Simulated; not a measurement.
# CH2BNSe: rigid scan of one bond length, by script

The task is a rigid scan of one bond length, for CH2BNSe. SMILES: B1N=C[Se]1.

Computed with an electronic-structure code, driven from Python. Level of theory: r2SCAN+D4/def2-SVP.

## 1. The structure

Bond lengths: B1–N2 1.480 Å, N2–C3 1.311 Å, B1–Se4 1.819 Å, C3–Se4 1.798 Å, B1–H5 1.244 Å, C3–H6 1.102 Å. Angles: B1–N2–C3 98.0°, N2–B1–Se4 90.3°, N2–B1–H5 133.9°, Se4–B1–H5 132.9°, N2–C3–Se4 97.0°, N2–C3–H6 129.6°, Se4–C3–H6 132.3°, B1–Se4–C3 71.3°.

The script holds or builds the structure itself.

## 2. The script

scan_ch2bnse.py reads:

```python
# -*- coding: utf-8 -*-
"""Stretching a bond of CH2BNSe, the rest held rigid."""

import logging
import sys

import dft as az
from ase import Atoms
import matplotlib.pyplot as plt
import numpy as np

logging.basicConfig(stream=sys.stdout, format="%(name)s: %(message)s")
log = logging.getLogger("dft_job")
log.setLevel(logging.INFO)

atoms = Atoms(["B", "N", "C", "Se", "H", "H"], positions=[
    [-0.4598, 0.6774, -0.6594],
    [0.737, 0.5613, 0.2034],
    [0.5992, -0.6992, 0.5368],
    [-1.1169, -0.873, 0.0296],
    [-0.9848, 1.616, -1.2842],
    [1.2674, -1.3466, 1.1276],
])
molecule = az.Crystal.molecule_from_ase(atoms)

symbols = [site.symbol for site in molecule.cartesian_sites]
start = np.array([site.position_ang for site in molecule.cartesian_sites])
axis = (start[5] - start[2]) / np.linalg.norm(start[5] - start[2])
moving = [5]
lengths, energies = [0.97, 1.014, 1.058, 1.102, 1.146, 1.19, 1.234, 1.3], []
for length in lengths:
    xyz = start.copy()
    xyz[moving] += (length - np.linalg.norm(start[5] - start[2])) * axis
    point = az.Crystal.molecule()
    for symbol, place in zip(symbols, xyz):
        point = point.atom(symbol, place.tolist())
    setup = (
        point.calculation()
        .basis(gaussian="def2-SVP")
        .functional("r2SCAN", dispersion="d4")
        .accuracy("medium")
    )
    rep = setup.run(threads=1, backend="cpu").report
    energies.append(rep["free_energy_ev"])
    log.info(f"r = {length:6.3f} A  E = {energies[-1]:.5f} eV  <S^2> = {abs(rep['mean_field']['state']['spin_squared']):.3f}")

# quartic fit about the minimum
fit = np.polynomial.Polynomial.fit(lengths, np.array(energies) - min(energies), 4).convert()
roots = [r.real for r in fit.deriv().roots() if abs(r.imag) < 1e-9 and fit.deriv(2)(r.real) > 0]
r_e = min(roots, key=lambda r: abs(r - lengths[int(np.argmin(energies))]))
log.info(f"minimum of the fit at {r_e:.4f} A, force constant {fit.deriv(2)(r_e):.2f} eV/A^2")
plt.figure(figsize=(4.5, 3))
plt.plot(lengths, np.array(energies) - min(energies), "o-")
plt.xlabel("bond length (A)")
plt.ylabel("E - E(min) (eV)")
plt.tight_layout()
plt.savefig("scan.png", dpi=100)
```

## 3. The calls as engine input

The engine receives this input (first run):

```yaml
crystal:
  periodic: [false, false, false]
  atoms:
    - { symbol: B, position_ang: [-0.4598, 0.6774, -0.6594] }
    - { symbol: "N", position_ang: [0.737, 0.5613, 0.2034] }
    - { symbol: C, position_ang: [0.5992, -0.6992, 0.5368] }
    - { symbol: Se, position_ang: [-1.1169, -0.873, 0.0296] }
    - { symbol: H, position_ang: [-0.9848, 1.616, -1.2842] }
    - { symbol: H, position_ang: [1.1872989020943034, -1.268992321484364, 1.0567772992477018] }
accuracy: medium
basis:
  gaussian:
    orbitals: def2-SVP
hamiltonian:
  xc: r2scan
  dispersion: d4
```

## 4. The run

On the command line:

```
python scan_ch2bnse.py
```

The program printed:

```text
dft_job: r =  0.970 A  E = -68570.14853 eV  <S^2> = 0.000
dft_job: r =  1.014 A  E = -68570.37440 eV  <S^2> = 0.000
dft_job: r =  1.058 A  E = -68570.49371 eV  <S^2> = 0.000
dft_job: r =  1.102 A  E = -68570.52974 eV  <S^2> = 0.000
dft_job: r =  1.146 A  E = -68570.50116 eV  <S^2> = 0.000
dft_job: r =  1.190 A  E = -68570.42291 eV  <S^2> = 0.000
dft_job: r =  1.234 A  E = -68570.30698 eV  <S^2> = 0.000
dft_job: r =  1.300 A  E = -68570.08288 eV  <S^2> = 0.000
dft_job: minimum of the fit at 1.1025 A, force constant 33.30 eV/A^2
```

Wall time 36 s (1 thread of Arm Neoverse V1, shared host); peak memory 0.24 GiB.

## 5. Inputs of later runs

The engine's inputs for some of the other runs:

Run 4, against run 1:

```diff
@@ -9 +9 @@
-    - { symbol: H, position_ang: [1.1872989020943034, -1.268992321484364, 1.0567772992477018] }
+    - { symbol: H, position_ang: [1.2673288557813633, -1.346531070387391, 1.1275370966711005] }
```

Run 6, against run 1:

```diff
@@ -9 +9 @@
-    - { symbol: H, position_ang: [1.1872989020943034, -1.268992321484364, 1.0567772992477018] }
+    - { symbol: H, position_ang: [1.3206821582394033, -1.3982235696560754, 1.1747102949533663] }
```

Run 7, against run 1:

```diff
@@ -9 +9 @@
-    - { symbol: H, position_ang: [1.1872989020943034, -1.268992321484364, 1.0567772992477018] }
+    - { symbol: H, position_ang: [1.3473588094684232, -1.4240698192904178, 1.1982968940944991] }
```

## 6. The runs side by side

One row for each of the 8 runs:

```tsv
run	distance (Å)	energy from run 4 (eV)	SCF cycles	CPU time (s)
1	0.97	0.3812	23	4.5
2	1.01	0.1553	23	4.5
3	1.06	0.0360	23	4.5
4	1.10	0.0000	23	4.5
5	1.15	0.0286	23	4.6
6	1.19	0.1068	23	4.5
7	1.23	0.2228	19	3.9
8	1.30	0.4469	19	3.9
```

## 7. Summary of results

| quantity | value |
| --- | --- |
| bond length at the fit's minimum | 1.1025 Å |
| runs compared | 8 |
| range of energy | 0.447 eV |
| lowest point, distance (Å) | 1.10 |

The curve has its lowest point inside the range, at 1.10. The ends stand 0.381 and 0.447 eV above it. The distance scanned is the script's pair 2, 5. Reading the output:
- The rest of the molecule is held rigid at a force-field or estimated start geometry, and the basis set is modest; single-reference methods fail as a bond breaks.
- The orbitals are restricted, so S² is zero by construction.
